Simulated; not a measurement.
# ZnAg2SnS4: levels at named points, part 2 of 2

Aim: the gap, band edges and levels at named points of ZnAg2SnS4.

unnamed code; DFT PBEsol, scalar-relativistic, plane waves, PAW. Earlier steps stand in the parts before. Steps at another level of theory say so in their titles or inputs.

## Step 4: The run at HSE06

Input file input.yaml:

```yaml
crystal:
  lattice:
    - [-2.8577751076, 2.8577751076, 5.4556688464]
    - [2.8577751076, -2.8577751076, 5.4556688464]
    - [2.8577751076, 2.8577751076, -5.4556688464]
  atoms:
    - { symbol: Zn, position: [0.25, 0.75, 0.5] }
    - { symbol: Ag, position: [0.0, 0.0, 0.0] }
    - { symbol: Ag, position: [0.75, 0.25, 0.5] }
    - { symbol: Sn, position: [0.5, 0.5, 0.0] }
    - { symbol: S, position: [0.3721435259, 0.8605434643, 0.9739801646] }
    - { symbol: S, position: [0.1394565357, 0.1134367003, 0.5116000616] }
    - { symbol: S, position: [0.8865632997, 0.3981633614, 0.0260198354] }
    - { symbol: S, position: [0.6018366386, 0.6278564741, 0.4883999384] }
basis:
  ecutwfc: 420
kpoints:
  mp_grid: { grid: [4, 4, 4] }
  band_path:
    path:
      - [0.0, 0.0, 0.0]
      - [0.0, 0.0, 0.5]
      - [0.25, 0.25, 0.25]
      - [0.0, 0.5, 0.0]
      - [0.5, 0.5, -0.5]
      - [0.3185962073, 0.6814037927, -0.3185962073]
      - [-0.3185962073, 0.3185962073, 0.3185962073]
      - [-0.1371924147, 0.1371924147, 0.5]
      - [0.5, 0.5, -0.1371924147]
    npoints: 1
hamiltonian:
  xc: hse06
scf:
  occupations: { method: fixed }
  n_extra_bands: 7
output:
  eigenvalues: true
```

The run is started by

```sh
$ dft run input.yaml --threads 8 --pin off --max-ram 22528MiB --backend cpu --events-out ev --progress --plain --runs-dir out
```

The program printed:

```text
Warning: RAYON_NUM_THREADS=8 ignored (pool sized by the plan → 8); use --threads N
scf.n_extra_bands = 7 over 44 filled bands (N_el = 88.0): the run solves 51 bands
Engine: dft, aarch64-unknown-linux-gnu
Pseudopotentials: kind: paw
Pseudopotential: Zn, paw, valence charge 12, recommended cutoff 420 eV (normal), Zn.paw
Pseudopotential: Ag, paw, valence charge 19, recommended cutoff 420 eV (normal), Ag.paw
Pseudopotential: Sn, paw, valence charge 14, recommended cutoff 420 eV (normal), Sn.paw
Pseudopotential: S, paw, valence charge 6, recommended cutoff 420 eV (normal), S.paw
Functional definition: HSE06
  parameter a = 0.25
  parameter omega = 0.11/bohr
  exchange = pbe_x - a*pbe_x_sr(omega) + a*exact_x_sr(omega)
  correlation = pbe_c
davidson cushion auto → on  (no smearing: the cushion is to keep the highest requested band from converging to the state above it; pin scf.eigensolver.cushion to override)
Crystal: 8 atoms, lattice volume = 178.223 Å³
Basis set: ecut = 420 eV, 3491 PW (Γ)
Bands: 51, of which v1, the nominal top of the filled ones, is band 44 counted from 1 (43 counted from 0)
Symmetry: 4 space group operations
Space group: I-4 (ITA 82), of the structure as read, at distance tolerance 5.6e-5 Å
k-points: 14 of 64 (time reversal used)
Non-local potential: Zn, projectors of the file, l = 0: 2, l = 1: 2, l = 2: 3, l = 3: 1
Non-local potential: Ag, projectors of the file, l = 0: 3, l = 1: 2, l = 2: 2, l = 3: 1
Non-local potential: Sn, projectors of the file, l = 0: 2, l = 1: 2, l = 2: 2, l = 3: 2
Non-local potential: S, projectors of the file, l = 0: 2, l = 1: 2, l = 2: 2
PAW form: soft (Blöchl's): semilocal exchange-correlation on the pseudo side does not see the compensation charge
PAW frozen core: Zn, regenerated for the run's functional, and the local potential with it (the file was generated under x = pbe(κ = 0.804, μ = 0.2195149727645171), c = pbe(β = 0.06672455060314922))
PAW frozen core: Ag, regenerated for the run's functional, and the local potential with it (the file was generated under x = pbe(κ = 0.804, μ = 0.2195149727645171), c = pbe(β = 0.06672455060314922))
PAW frozen core: Sn, regenerated for the run's functional, and the local potential with it (the file was generated under x = pbe(κ = 0.804, μ = 0.2195149727645171), c = pbe(β = 0.06672455060314922))
PAW frozen core: S, regenerated for the run's functional, and the local potential with it (the file was generated under x = pbe(κ = 0.804, μ = 0.2195149727645171), c = pbe(β = 0.06672455060314922))
PAW one-centre angular grid: Zn, 590 points (default); XC on 64 Gauss nodes
PAW one-centre angular grid: Ag, 590 points (default); XC on 96 Gauss nodes
PAW one-centre angular grid: Sn, 590 points (default); XC on 64 Gauss nodes
PAW one-centre angular grid: S, 110 points (default); XC on 64 Gauss nodes
Initial density: superposition of atomic densities (neutral atoms: chi_scale 0, normalization atom), corrected by the library's trained network
Initial wavefunctions: pseudopotential atomic-orbital guess
Functional: x = pbe(κ = 0.804, μ = 0.2195149727645171), c = pbe(β = 0.06672455060314922), warm-up for x = pbe(κ = 0.804, μ = 0.2195149727645171) + 0.25 (exact − pbe) at short range (hse, ω = 0.20786987370883472 Å⁻¹), c = pbe(β = 0.06672455060314922); HSE06 as pw.x's `hse` composes it (authors' and Libxc's form: `xc: wpbeh`)
SCF iter   1: F=—  HF=-28135.665207 eV  |F-HF|=—  |Δ(HF+E_count)|=         —  Δρ=1.29e-3  dr2=1.96e-3  ethr=1.77e-3  ⟨swp⟩=8.5  Hψ=3298  notcnv=0
preconditioner: auto → none  [insulator: Δε(μ)=0.469 eV  Ē_g=11.209 eV  n_scr=36 (ndim 8)  ℏωp=23.6 eV  f_vac=0.053]
SCF iter   2: F=—  HF=-28135.667667 eV  |F-HF|=—  |Δ(HF+E_count)|=   2.46e-3  Δρ=8.80e-4  dr2=1.28e-3  ethr=2.23e-6  ⟨swp⟩=5.6  Hψ=2911  notcnv=0
iter 3 solved again at ethr=8.26e-8 eV; its pass at ethr=1.46e-6 eV (dr2=7.26e-5 eV) is discarded
SCF iter   3: F=—  HF=-28135.667352 eV  |F-HF|=—  |Δ(HF+E_count)|=   3.15e-4  Δρ=3.00e-4  dr2=7.24e-5  ethr=8.26e-8  ⟨swp⟩=2.6  Hψ=3585  notcnv=0
SCF iter   4: F=-28135.667539 eV  HF=-28135.667533 eV  |F-HF|=5.80e-6  |Δ(HF+E_count)|=   1.81e-4  Δρ=7.78e-5  dr2=1.10e-5  ethr=8.22e-8  ⟨swp⟩=3.1  Hψ=2037  notcnv=0
SCF 1 stopped early in 4 iterations: F = -28135.667539 eV  dr2 = 1.10e-5
Initial density: handed on by an earlier stage of this run
Initial wavefunctions: those handed on with the density
Functional: x = pbe(κ = 0.804, μ = 0.2195149727645171) + 0.25 (exact − pbe) at short range (hse, ω = 0.20786987370883472 Å⁻¹), c = pbe(β = 0.06672455060314922); HSE06 as pw.x's `hse` composes it (authors' and Libxc's form: `xc: wpbeh`)
Exchange kernel: α = 0.2500, screened, ω = 0.2079 Å⁻¹, Wigner–Seitz truncation, v(0) = 1046.7001 eV·Å³, q-mesh 4×4×4, nearest image of the exchange supercell L = 22.86 Å, pair-density grid 24×24×24, without the augmentation charges, whose exchange is taken in its separable form by FFT convolution over the k-point mesh (sized by the pseudopotential files, 40×40×32 at the most), smooth part of the exact exchange by density-matrix convolution
Frozen-core exchange: fock
SCF iter   1: F=—  HF=-28148.964120 eV  |F-HF|=—  |Δ(HF+E_count)|=         —  Δρ=1.35e-2  dr2=2.79e-1  ethr=1.25e-7  ⟨swp⟩=9.1  Hψ=4713  notcnv=0
preconditioner: auto → none  [insulator: Δε(μ)=1.551 eV  Ē_g=13.305 eV  n_scr=36 (ndim 8)  ℏωp=23.6 eV  f_vac=0.052]
SCF iter   2: F=—  HF=-28148.900576 eV  |F-HF|=—  |Δ(HF+E_count)|=   6.35e-2  Δρ=5.21e-3  dr2=7.33e-2  ethr=1.25e-7  ⟨swp⟩=7.4  Hψ=4019  notcnv=0
SCF iter   3: F=—  HF=-28148.880737 eV  |F-HF|=—  |Δ(HF+E_count)|=   1.98e-2  Δρ=2.10e-3  dr2=8.03e-3  ethr=1.25e-7  ⟨swp⟩=5.9  Hψ=3465  notcnv=0
SCF iter   4: F=—  HF=-28148.916341 eV  |F-HF|=—  |Δ(HF+E_count)|=   3.56e-2  Δρ=1.84e-3  dr2=3.92e-3  ethr=1.25e-7  ⟨swp⟩=6.0  Hψ=3159  notcnv=0
SCF iter   5: F=—  HF=-28148.915099 eV  |F-HF|=—  |Δ(HF+E_count)|=   1.24e-3  Δρ=1.48e-4  dr2=1.38e-4  ethr=1.25e-7  ⟨swp⟩=4.3  Hψ=2778  notcnv=0
SCF iter   6: F=—  HF=-28148.915775 eV  |F-HF|=—  |Δ(HF+E_count)|=   6.76e-4  Δρ=1.92e-4  dr2=5.22e-5  ethr=6.23e-8  ⟨swp⟩=4.9  Hψ=2583  notcnv=0
SCF iter   7: F=-28148.915758 eV  HF=-28148.915759 eV  |F-HF|=1.41e-6  |Δ(HF+E_count)|=   1.54e-5  Δρ=3.90e-5  dr2=5.00e-6  ethr=5.59e-8  ⟨swp⟩=3.0  Hψ=1750  notcnv=0
SCF 2 stopped early in 7 iterations: F = -28148.915758 eV  dr2 = 5.00e-6
hybrid outer 1: dexx = +4.062e-2 eV, tail = 1.17e-4 eV
Exchange kernel: α = 0.2500, screened, ω = 0.2079 Å⁻¹, Wigner–Seitz truncation, v(0) = 1046.7001 eV·Å³, q-mesh 4×4×4, nearest image of the exchange supercell L = 22.86 Å, pair-density grid 24×24×24, without the augmentation charges, whose exchange is taken in its separable form by FFT convolution over the k-point mesh (sized by the pseudopotential files, 40×40×32 at the most), smooth part of the exact exchange by density-matrix convolution
Frozen-core exchange: fock
SCF iter   1: F=—  HF=-28148.915072 eV  |F-HF|=—  |Δ(HF+E_count)|=         —  Δρ=5.60e-5  dr2=3.38e-6  ethr=6.64e-7  ⟨swp⟩=3.9  Hψ=1767  notcnv=0
preconditioner: auto → none  [insulator: Δε(μ)=1.522 eV  Ē_g=13.170 eV  n_scr=36 (ndim 8)  ℏωp=23.6 eV  f_vac=0.061]
SCF iter   2: F=—  HF=-28148.915074 eV  |F-HF|=—  |Δ(HF+E_count)|=   1.86e-6  Δρ=2.96e-5  dr2=9.02e-7  ethr=3.51e-9  ⟨swp⟩=5.4  Hψ=2349  notcnv=0
SCF iter   3: F=—  HF=-28148.915074 eV  |F-HF|=—  |Δ(HF+E_count)|=   1.64e-7  Δρ=1.31e-5  dr2=1.32e-7  ethr=9.15e-10  ⟨swp⟩=3.0  Hψ=1609  notcnv=0
SCF iter   4: F=-28148.915074 eV  HF=-28148.915074 eV  |F-HF|=2.88e-8  |Δ(HF+E_count)|=   8.35e-9  Δρ=3.72e-6  dr2=3.74e-8  ethr=1.41e-10  ⟨swp⟩=3.0  Hψ=2061  notcnv=0
SCF 3 converged in 4 iterations: F = -28148.915074 eV  dr2 = 3.74e-8
hybrid outer 2: dexx = +2.205e-6 eV, tail = 1.36e-7 eV, Δε = 1.42e-3 eV (about 5.95e-5 eV left of the loop's levels)
NSCF: frozen V_eff on 9 k-points
hybrid SCF converged: 2 outer / 11 inner (+4 warm-up), last move |dexx| = 2.20e-6 eV, tail = 1.36e-7 eV
Stability not checked: this state was not tested for a lower state beside it, because the functional holds exact exchange (a hybrid, or Hartree-Fock), whose exchange loop this test does not read (fock_operator; see scf.lower_state_search)
Free energy (F): -28148.915074 eV
Frozen-core exchange: fock
Harris-Foulkes:  -28148.915074 eV  (|F-HF|=2.88e-8)
Internal energy: -28148.915074 eV  (E = F + TS)
E sigma→0 (E₀):  -28148.915074 eV
Fermi energy:    6.963769 eV
--- Per-component energies (eV) ---
  E_band       = -1045.209920
  E_kinetic    = 1804.079373
  E_local      = -10192.396338  (includes V_loc(G=0)·N_el)
  E_nonlocal   = 866.273629
  E_hartree    = 4627.560922
  E_xc         = -1013.949739
  E_vxc        = -768.649741  (∫ρ·V_xc dr)
  E_exx        = -284.063934  (= α·E_x^exact, valence–valence)
  E_paw        = -16174.551727  (= ΣΔE_a)
  E_vpaw       = -1441.511685  (= ΣTr[D̂ρ^β])
  E_aug_tail   = 0.000278  (compensation charges beyond the density's cutoff)
  E_ewald      = -7781.235991
  E_core_change = -0.631546  (= ΣΔE_core)
  E_smearing   = -0.000000  (= −TS)
  E_closure    = 0.000000  (closes the sum)
  Σ components = -28148.915074   (vs F -28148.915074, Δ=-3.64e-12)
--- Band table (eV; the first three rows and the last of 14) ---
  k-point 0: bands = ["-88.0525", "-88.0454", "-50.2729", "-50.2542", "-50.2542", "-50.2497", "-50.2329", "-50.2329", "-16.8464", "-16.8420", "-16.8420", "-16.7481", "-16.7369", "-8.0849", "-6.6883", "-6.6883", "-6.6629", "-1.3563", "-1.3429", "-1.3168", "-1.3168", "-1.2849", "-0.9478", "1.7026", "1.7345", "1.8449", "2.2071", "2.2071", "2.4344", "2.4344", "2.5030", "2.6485", "3.1444", "3.1444", "3.1545", "3.2875", "3.7361", "4.2238", "4.8088", "4.8088", "4.8501", "6.7764", "6.7764", "6.9638", "8.4861", "10.4611", "11.5313", "12.3079", "12.3079", "13.0605", "13.5882"]
  k-point 1: bands = ["-88.0525", "-88.0454", "-50.2729", "-50.2542", "-50.2542", "-50.2497", "-50.2329", "-50.2329", "-16.8466", "-16.8422", "-16.8420", "-16.7478", "-16.7367", "-7.8396", "-6.8730", "-6.7923", "-6.6949", "-1.4991", "-1.3478", "-1.3244", "-1.2687", "-1.2551", "-0.7361", "1.2018", "1.5910", "1.8874", "2.0198", "2.0739", "2.2251", "2.5516", "2.6641", "2.8726", "3.0614", "3.1593", "3.2699", "3.7755", "4.1017", "4.2872", "4.7587", "5.1785", "5.3382", "5.6036", "6.3167", "6.5992", "9.5707", "11.3792", "11.6263", "11.9792", "12.5328", "13.3320", "13.4967"]
  k-point 2: bands = ["-88.0525", "-88.0454", "-50.2729", "-50.2542", "-50.2542", "-50.2498", "-50.2329", "-50.2329", "-16.8469", "-16.8424", "-16.8420", "-16.7474", "-16.7366", "-7.5099", "-7.0486", "-6.8496", "-6.8394", "-1.5921", "-1.3611", "-1.3224", "-1.2548", "-1.2426", "-0.5849", "0.9253", "1.5507", "1.7037", "2.0718", "2.1333", "2.4697", "2.4771", "2.6237", "2.7869", "2.8209", "2.8393", "3.4580", "3.4590", "4.2272", "4.2618", "5.2754", "5.5417", "5.9818", "6.0974", "6.2981", "6.4661", "9.2104", "10.8380", "11.6020", "12.5207", "12.6945", "13.3877", "13.5275"]
  k-point 13: bands = ["-88.0525", "-88.0454", "-50.2729", "-50.2542", "-50.2542", "-50.2498", "-50.2329", "-50.2329", "-16.8465", "-16.8418", "-16.8418", "-16.7481", "-16.7368", "-7.6434", "-7.2430", "-6.6982", "-6.6982", "-1.7491", "-1.3405", "-1.3405", "-1.3068", "-1.2491", "-0.3583", "1.0462", "1.9110", "1.9210", "2.2034", "2.2034", "2.3258", "2.3258", "2.8285", "3.1054", "3.1490", "3.3710", "3.5071", "3.5071", "3.6865", "4.0301", "5.4646", "5.4826", "5.5317", "5.5317", "5.8979", "5.8979", "9.9659", "10.6493", "10.6493", "10.9682", "11.7760", "12.2205", "12.8450"]
```

Wall time 2.9 min (8 threads of Arm Neoverse N1, shared host); peak memory 4.7 GiB.

Levels at named points, in eV from the top of the last band filled by count:

| point | band 42 | band 43 | band 44 | band 45 | band 46 | band 47 |
| --- | --- | --- | --- | --- | --- | --- |
| Γ | -0.19 | -0.19 | 0.00 | 1.52 | 3.50 | 4.57 |
| X | -0.87 | -0.67 | -0.50 | 2.25 | 3.87 | 4.64 |
| P | -0.95 | -0.71 | -0.71 | 2.45 | 4.37 | 4.45 |
| N | -1.48 | -1.11 | -0.53 | 2.99 | 4.55 | 4.70 |
| M | -1.43 | -1.07 | -1.07 | 3.00 | 3.69 | 3.69 |
| S | -1.63 | -0.78 | -0.52 | 3.00 | 3.93 | 4.53 |
| S_0 | -1.63 | -0.78 | -0.52 | 3.00 | 3.93 | 4.53 |
| R | -0.93 | -0.83 | -0.65 | 2.45 | 4.04 | 4.98 |
| G | -0.93 | -0.83 | -0.65 | 2.45 | 4.04 | 4.98 |

## Step 5: The ladder

| level | k mesh | gap (eV) | least direct gap (eV) | top at | bottom at | CPU time (s) |
| --- | --- | --- | --- | --- | --- | --- |
| PBEsol on the hybrid's mesh | 4×4×4 | 0.37 | 0.37 | Γ | Γ | 34 |
| HSE06 | 4×4×4 | 1.52 | 1.52 | Γ | Γ | 1200 |

Gaps are by band count over the mesh and the named points; a gap of 0 means that the bands overlap or touch.

## Step 6: Results

What follows sums up all 2 parts.

```
  quantity            value
gap, HSE06  1.52 eV, direct
```

What this shows: At HSE06 the gap is 1.52 eV, from Γ to Γ.
